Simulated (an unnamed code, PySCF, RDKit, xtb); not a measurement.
# CH5SiTe+: from the formula to a structure, part 3 of 3

Only the formula CH5SiTe+ is given (charge +1). Aim: find the structure of lowest free energy at 298.15 K, then its properties.

xtb, the unnamed code and PySCF; isolated molecules.

**11. The ranking**

Energies in kcal/mol from c655a; G adds the thermal terms to the CCSD(T)/def2-TZVP energy. The columns left of the relaxed level are at the tight-binding geometries.

```
label           SMILES     spin  GFN2-xTB  HF/STO-3G  r2SCAN-D4/def2-SVP  PBE0-D3(BJ)/def2-SVP  HF/def2-TZVP  MP2/def2-TZVP  CCSD(T)/def2-TZVP     G  share at equilibrium     T1
c655a    C[SiH]=[TeH+]  singlet       0.0        0.0                 0.0                   0.0           0.0            0.0                0.0   0.0               100.0 %  0.015
c644a    C[Te+]=[SiH2]  singlet       7.8        9.5                12.9                  13.5          12.5           10.4               10.2  10.6               < 0.1 %  0.016
c937a  C1[SiH2][TeH+]1  singlet      17.6       19.1                15.4                  16.1          18.1           13.0               13.5  13.0               < 0.1 %  0.012
```

Lowest found: c655a, `C[SiH]=[TeH+]`, a singlet of point group Cs. Bond lengths: C1–Si2 1.835 Å, Si2–Te3 2.383 Å, C1–H4 1.098 Å, C1–H5 1.105 Å, C1–H6 1.105 Å, Si2–H7 1.483 Å, Te3–H8 1.668 Å. Angles: C1–Si2–Te3 126.1°, C1–Si2–H7 119.7°, Te3–Si2–H7 114.1°, Si2–C1–H4 113.0°, Si2–C1–H5 108.6°, Si2–C1–H6 108.5°, Si2–Te3–H8 89.8°, H4–C1–H5 109.7°, H4–C1–H6 109.7°, H5–C1–H6 107.2°.

```xyz
8

C     0.0083    0.8442    0.7088
Si   -0.1737   -0.9359    1.1143
Te    0.8208   -2.0653    2.9614
H     0.6455    1.3840    1.4224
H    -0.9960    1.3038    0.6854
H     0.4317    0.9316   -0.3078
H    -1.0052   -1.8061    0.2485
H     1.5321   -0.6364    3.4461
```

**12. Density, orbitals and dipole (PBE0/def2-TZVPD)**

File input.yaml:

```yaml
basis:
  gaussian:
    orbitals: def2-TZVPD
crystal:
  periodic: [false, false, false]
  atoms:
    - symbol: C
      position_ang: [0.008281, 0.844244, 0.708799]
    - symbol: Si
      position_ang: [-0.173723, -0.935947, 1.114263]
    - symbol: Te
      position_ang: [0.820821, -2.065328, 2.961400]
    - symbol: H
      position_ang: [0.645496, 1.383955, 1.422367]
    - symbol: H
      position_ang: [-0.995986, 1.303844, 0.685423]
    - symbol: H
      position_ang: [0.431673, 0.931610, -0.307793]
    - symbol: H
      position_ang: [-1.005234, -1.806058, 0.248465]
    - symbol: H
      position_ang: [1.532148, -0.636424, 3.446118]
total_charge: 1
hamiltonian:
  xc: pbe0
output:
  forces: true
  orbitals: {seedname: orbitals}
```

Started as:

```bash
dft run input.yaml --threads 2 --pin off --max-ram 4350MiB --events-out events.jsonl --progress --plain --runs-dir runs
```

The program printed, cut to the lines that bear on the results:

```text
Warning: RAYON_NUM_THREADS=2 ignored (pool sized by the plan → 2); use --threads N
Functional definition: PBE0
  name "PBE0"
[...]
1202 factors; their error is unknown
[...]
mean field -16278.65259137 eV, -598.2294486659 hartree, gradient 2.8e-5 eV, S^2 0.000000; 0 other end points of the search recorded, 0 dependent functions left out
[...]
reference -16278.65262118 eV, -598.2294497614 hartree; 24, 24 occupied and 160, 160 virtual orbitals, 1202 factors
[...]
Atom 3 at     0.645496     1.383955     1.422367 Å, force    -0.170583    -0.161588    -0.184767 eV/Å
Atom 4 at    -0.995986     1.303844     0.685423 Å, force     0.240743    -0.112460     0.004050 eV/Å
Atom 5 at     0.431673     0.931610    -0.307793 Å, force    -0.103645    -0.022775     0.243493 eV/Å
Atom 6 at    -1.005234    -1.806058     0.248465 Å, force     0.059632     0.081719     0.054812 eV/Å
Atom 7 at     1.532148    -0.636424     3.446118 Å, force    -0.047395    -0.092825    -0.033235 eV/Å
Dipole moment:    -0.272729     0.598875    -0.614779 e Å
```

It took 6.6 s on 2 threads of Intel Xeon at 2.70GHz, shared host.

**13. Frequencies after a tight-binding relaxation (GFN2-xTB)**

File start.xyz:

```xyz
8
c655a
C      0.008281     0.844244     0.708799
Si    -0.173723    -0.935947     1.114263
Te     0.820821    -2.065328     2.961400
H      0.645496     1.383955     1.422367
H     -0.995986     1.303844     0.685423
H      0.431673     0.931610    -0.307793
H     -1.005234    -1.806058     0.248465
H      1.532148    -0.636424     3.446118
```

Started as:

```bash
xtb start.xyz --gfn 2 --ohess tight --chrg 1
```

The program printed, cut to the lines that bear on the results:

```text
[...]
         ::                     SUMMARY                     ::
         :::::::::::::::::::::::::::::::::::::::::::::::::::::
         :: total energy              -9.078336248330 Eh    ::
         :: gradient norm              0.000196697337 Eh/a0 ::
         :: HOMO-LUMO gap              2.474759302111 eV    ::
         ::.................................................::
         :: SCC energy                -9.164703672444 Eh    ::
         :: -> isotropic ES            0.109871001788 Eh    ::
         :: -> anisotropic ES         -0.013528666908 Eh    ::
         :: -> anisotropic XC         -0.003336816699 Eh    ::
         :: -> dispersion             -0.004025269665 Eh    ::
         :: repulsion energy           0.086367424115 Eh    ::
         :: add. restraining           0.000000000000 Eh    ::
         :: total charge               1.000000000000 e     ::
         :::::::::::::::::::::::::::::::::::::::::::::::::::::
[...]
          | TOTAL ENERGY               -9.078336248291 Eh   |
          | TOTAL ENTHALPY             -9.021104165978 Eh   |
          | TOTAL FREE ENERGY          -9.059525409369 Eh   |
          | GRADIENT NORM               0.000196862559 Eh/α |
[...]
```

**14. Electronic excitations (TD-B3LYP/def2-SVPD)**

An in-house driver calls PySCF's response routines at TD-B3LYP/def2-SVPD; it has no typed input.

The program printed:

```text
coarse grid: 31984 points
cycle   1  E = -595.9291930034  dE = -2.534e+01  |g| = 3.062e+00  |ddm| = 1.119e+01
cycle   2  E = -587.7879169209  dE =  8.141e+00  |g| = 4.442e+00  |ddm| = 1.351e+01
cycle   3  E = -597.1222072375  dE = -9.334e+00  |g| = 1.611e+00  |ddm| = 9.798e+00
cycle   4  E = -598.0461453098  dE = -9.239e-01  |g| = 9.112e-01  |ddm| = 3.641e+00
cycle   5  E = -598.3346678243  dE = -2.885e-01  |g| = 1.996e-01  |ddm| = 1.364e+00
cycle   6  E = -598.3466380034  dE = -1.197e-02  |g| = 8.431e-02  |ddm| = 4.637e-01
cycle   7  E = -598.3489623617  dE = -2.324e-03  |g| = 3.372e-02  |ddm| = 1.766e-01
cycle   8  E = -598.3494714658  dE = -5.091e-04  |g| = 6.478e-03  |ddm| = 6.134e-02
cycle   9  E = -598.3494823829  dE = -1.092e-05  |g| = 2.635e-03  |ddm| = 1.114e-02
cycle  10  E = -598.3494853432  dE = -2.960e-06  |g| = 5.087e-04  |ddm| = 4.677e-03
final grid: 64040 points
cycle  11  E = -598.3495141707  dE =  3.276e-08  |g| = 6.437e-04  |ddm| = 2.536e-03
cycle  12  E = -598.3495139878  dE =  1.830e-07  |g| = 9.465e-04  |ddm| = 2.405e-03
cycle  13  E = -598.3495143273  dE = -3.395e-07  |g| = 1.324e-04  |ddm| = 1.548e-03
cycle  14  E = -598.3495143351  dE = -7.849e-09  |g| = 1.471e-05  |ddm| = 2.305e-04
cycle  15  E = -598.3495143352  dE = -8.049e-11  |g| = 3.091e-06  |ddm| = 2.482e-05
converged SCF energy = -598.3495143352

Static polarisability (au): isotropic 74.699, principal 55.134 65.662 103.301

Singlet excitations
state   eV       nm        f      main configurations
  1   4.1463    299.0   0.13059   H->L 0.94
  2   4.8232    257.1   0.00116   H->L+1 0.85, H-1->L 0.14
  3   4.9651    249.7   0.00341   H-1->L 0.85, H->L+1 0.14
  4   5.7616    215.2   0.00087   H-2->L 0.89, H->L+2 0.09
  5   5.9080    209.9   0.01959   H->L+2 0.90, H-2->L 0.09
  6   6.5265    190.0   0.00034   H-3->L 0.97
  7   6.9780    177.7   0.03264   H->L+3 0.94
  8   7.1081    174.4   0.15194   H-1->L+1 0.77, H-1->L+2 0.14

Triplet excitations (Tamm-Dancoff, eV): 2.6325 4.2744 4.5917
```

The roots found:

```
excited state  energy (eV)  strength
            1        4.146    0.1306
            2        4.823    0.0012
            3        4.965    0.0034
            4        5.762    0.0009
            5        5.908    0.0196
            6        6.527    0.0003
            7        6.978    0.0326
            8        7.108    0.1519
```

**15. One electron fewer at the same geometry (PBE0/def2-TZVPD)**

File input.yaml:

```yaml
crystal:
  periodic: [false, false, false]
  atoms:
    - {symbol: C, position_ang: [0.008281, 0.844244, 0.708799]}
    - {symbol: Si, position_ang: [-0.173723, -0.935947, 1.114263]}
    - {symbol: Te, position_ang: [0.820821, -2.065328, 2.961400]}
    - {symbol: H, position_ang: [0.645496, 1.383955, 1.422367]}
    - {symbol: H, position_ang: [-0.995986, 1.303844, 0.685423]}
    - {symbol: H, position_ang: [0.431673, 0.931610, -0.307793]}
    - {symbol: H, position_ang: [-1.005234, -1.806058, 0.248465]}
    - {symbol: H, position_ang: [1.532148, -0.636424, 3.446118]}
basis:
  gaussian:
    orbitals: def2-TZVPD
total_charge: 2
magnetization:
  spin_polarized: true
  initial_magnetization: 1
hamiltonian:
  xc: pbe0
```

Started as:

```bash
dft run input.yaml --threads 2 --pin off --max-ram 4350MiB --events-out events.jsonl --progress --plain --runs-dir runs
```

The program printed, cut to the lines that bear on the results:

```text
Warning: RAYON_NUM_THREADS=2 ignored (pool sized by the plan → 2); use --threads N
Functional definition: PBE0
  name "PBE0"
[...]
1202 factors; their error is unknown
[...]
mean field -16264.04097541 eV, -597.6924816834 hartree, gradient 5.9e-5 eV, S^2 0.753844; 0 other end points of the search recorded, 0 dependent functions left out
reference -16264.04100778 eV, -597.6924828729 hartree; 24, 23 occupied and 160, 161 virtual orbitals, 1202 factors
Total energy: -16264.04100778 eV, -597.6924828729 hartree
```

Wall time 9 s (2 threads of Intel Xeon at 2.70GHz, shared host).

Difference from the parent: 14.61 eV.

**16. One electron more at the same geometry (PBE0/def2-TZVPD)**

input.yaml, as its differences from that of step 15:

```diff
@@ -12,9 +12,5 @@
 basis:
-  gaussian:
-    orbitals: def2-TZVPD
-total_charge: 2
-magnetization:
-  spin_polarized: true
-  initial_magnetization: 1
-hamiltonian:
-  xc: pbe0
+  gaussian: {orbitals: def2-TZVPD}
+magnetization: {spin_polarized: true, initial_magnetization: 1}
+scf: {lower_state_search: "off"}
+hamiltonian: {xc: pbe0}
```

Started as:

```bash
dft run input.yaml --threads 2 --pin off --max-ram 4350MiB --events-out events.jsonl --progress --plain --runs-dir runs
```

The program printed, cut to the lines that bear on the results:

```text
Warning: RAYON_NUM_THREADS=2 ignored (pool sized by the plan → 2); use --threads N
Functional definition: PBE0
  name "PBE0"
[...]
1202 factors; their error is unknown
[...]
mean field -16284.71884563 eV, -598.4523793980 hartree, gradient 3.2e-6 eV, S^2 0.757326; 0 other end points of the search recorded, 0 dependent functions left out
reference -16284.71888208 eV, -598.4523807374 hartree; 25, 24 occupied and 159, 160 virtual orbitals, 1202 factors
Total energy: -16284.71888208 eV, -598.4523807374 hartree
Checks for a lower state left out: stability, starts, cluster_reference, orbital_swaps, neighbouring_geometries, increment
```

Run time: 5.4 s. Hardware: 2 threads of Intel Xeon at 2.70GHz, shared host.

Parent less the species with the added electron: 6.07 eV.

**17. The triplet at the same geometry (PBE0/def2-TZVPD)**

input.yaml, as its differences from that of step 16:

```diff
@@ -12,5 +12,9 @@
 basis:
-  gaussian: {orbitals: def2-TZVPD}
-magnetization: {spin_polarized: true, initial_magnetization: 1}
-scf: {lower_state_search: "off"}
-hamiltonian: {xc: pbe0}
+  gaussian:
+    orbitals: def2-TZVPD
+total_charge: 1
+magnetization:
+  spin_polarized: true
+  initial_magnetization: 2
+hamiltonian:
+  xc: {name: PBE0}
```

Started as:

```bash
dft run input.yaml --threads 2 --pin off --max-ram 4350MiB --events-out events.jsonl --progress --plain --runs-dir runs
```

The program printed, cut to the lines that bear on the results:

```text
Warning: RAYON_NUM_THREADS=2 ignored (pool sized by the plan → 2); use --threads N
Functional definition: PBE0
  name "PBE0"
[...]
1202 factors; their error is unknown
[...]
mean field -16275.89903747 eV, -598.1282574266 hartree, gradient 5.6e-5 eV, S^2 2.012077; 2 other end points of the search recorded, 0 dependent functions left out
reference -16275.89906985 eV, -598.1282586163 hartree; 25, 23 occupied and 159, 161 virtual orbitals, 1202 factors
Total energy: -16275.89906985 eV, -598.1282586163 hartree
```

It took 8.7 s on 2 threads of Intel Xeon at 2.70GHz, shared host.

It lies 2.75 eV above the singlet.

**18. Stability of the closed-shell solution (PBE0/def2-SVP)**

File job.py:

```python
from pyscf import gto, dft

mol = gto.Mole()
mol.atom = '''
C    0.008281   0.844244   0.708799
Si  -0.173723  -0.935947   1.114263
Te   0.820821  -2.065328   2.961400
H    0.645496   1.383955   1.422367
H   -0.995986   1.303844   0.685423
H    0.431673   0.931610  -0.307793
H   -1.005234  -1.806058   0.248465
H    1.532148  -0.636424   3.446118
'''
mol.max_memory = 3100
mol.basis = 'def2-svp'
mol.ecp = {'Te': 'def2-svp'}
mol.charge = 1
mol.verbose = 3
mol.build()

mf = dft.RKS(mol, xc='pbe0')
mf = mf.density_fit(auxbasis='def2-universal-jkfit')
mf.max_cycle = 100
mf.grids.level = 3
mf.kernel()
if not mf.converged:
    mf = mf.newton().run(mf.mo_coeff, mf.mo_occ)

e_tot = mf.e_tot
print('E(%s) = %.9f' % ('PBE0', e_tot))
mo_i, mo_e, stable_i, stable_e = mf.stability(internal=True, external=True, return_status=True)
print('stable: internal', stable_i, 'external', stable_e)
```

Started as:

```bash
OMP_NUM_THREADS=2 python job.py
```

The program printed:

```text
converged SCF energy = -598.071798242927
E(PBE0) = -598.071798243
<class 'pyscf.df.df_jk.DFRKS'> wavefunction is stable in the internal stability analysis
<class 'pyscf.df.df_jk.DFRKS'> wavefunction is stable in the real -> complex stability analysis
<class 'pyscf.df.df_jk.DFRKS'> wavefunction is stable in the RHF/RKS -> UHF/UKS stability analysis
stable: internal True external True
```

**19. Summary of results**

The summary covers parts 1 to 3.

```
                                                       quantity                                                                    value
                                         lowest structure found                                               C[SiH]=[TeH+], singlet, Cs
                                                  next finalist                        C[Te+]=[SiH2], singlet, 10.6 kcal/mol higher in G
                      share at equilibrium, among the finalists                                                                  100.0 %
                                                         funnel  28 starts, 18 minima at GFN2-xTB, 9 screening runs, 3 relaxed, 3 ranked
harmonic wavenumbers, lowest and highest (PBE0-D3(BJ)/def2-SVP)                                                         93 and 3197 cm⁻¹
                            rotational constants, same geometry                                            0.6786, 0.05929, 0.05509 cm⁻¹
                                  HOMO energy (PBE0/def2-TZVPD)                                                                -12.57 eV
                                  LUMO energy (PBE0/def2-TZVPD)                                                                 -7.81 eV
                                HOMO–LUMO gap (PBE0/def2-TZVPD)                                                                  4.76 eV
                         lowest excitation (TD-B3LYP/def2-SVPD)                                                      4.15 eV (f = 0.131)
                   strongest of the states computed, same level                                                      7.11 eV (f = 0.152)
            lowest triplet excitation, same level, Tamm-Dancoff                                                                  2.63 eV
                                     vertical ionisation energy                                                                 14.61 eV
                 vertical recombination energy (electron added)                                                                  6.07 eV
                                  vertical triplet less singlet                                                                 +2.75 eV
```

The search ends on `C[SiH]=[TeH+]`. Among the finalists first place is clear (10.6 kcal/mol); structures outside the list aren't covered. GFN2-xTB, HF/STO-3G, r2SCAN-D4/def2-SVP, PBE0-D3(BJ)/def2-SVP, HF/def2-TZVP and MP2/def2-TZVP already put its bonding pattern lowest among the structures in one piece. Spin-orbit coupling, which matters for elements this heavy, is left out. The search is not exhaustive (a finite list of starts, one conformer a finalist), so a lower isomer can't be ruled out. Patterns outside the rules of the enumeration were met only by chance.
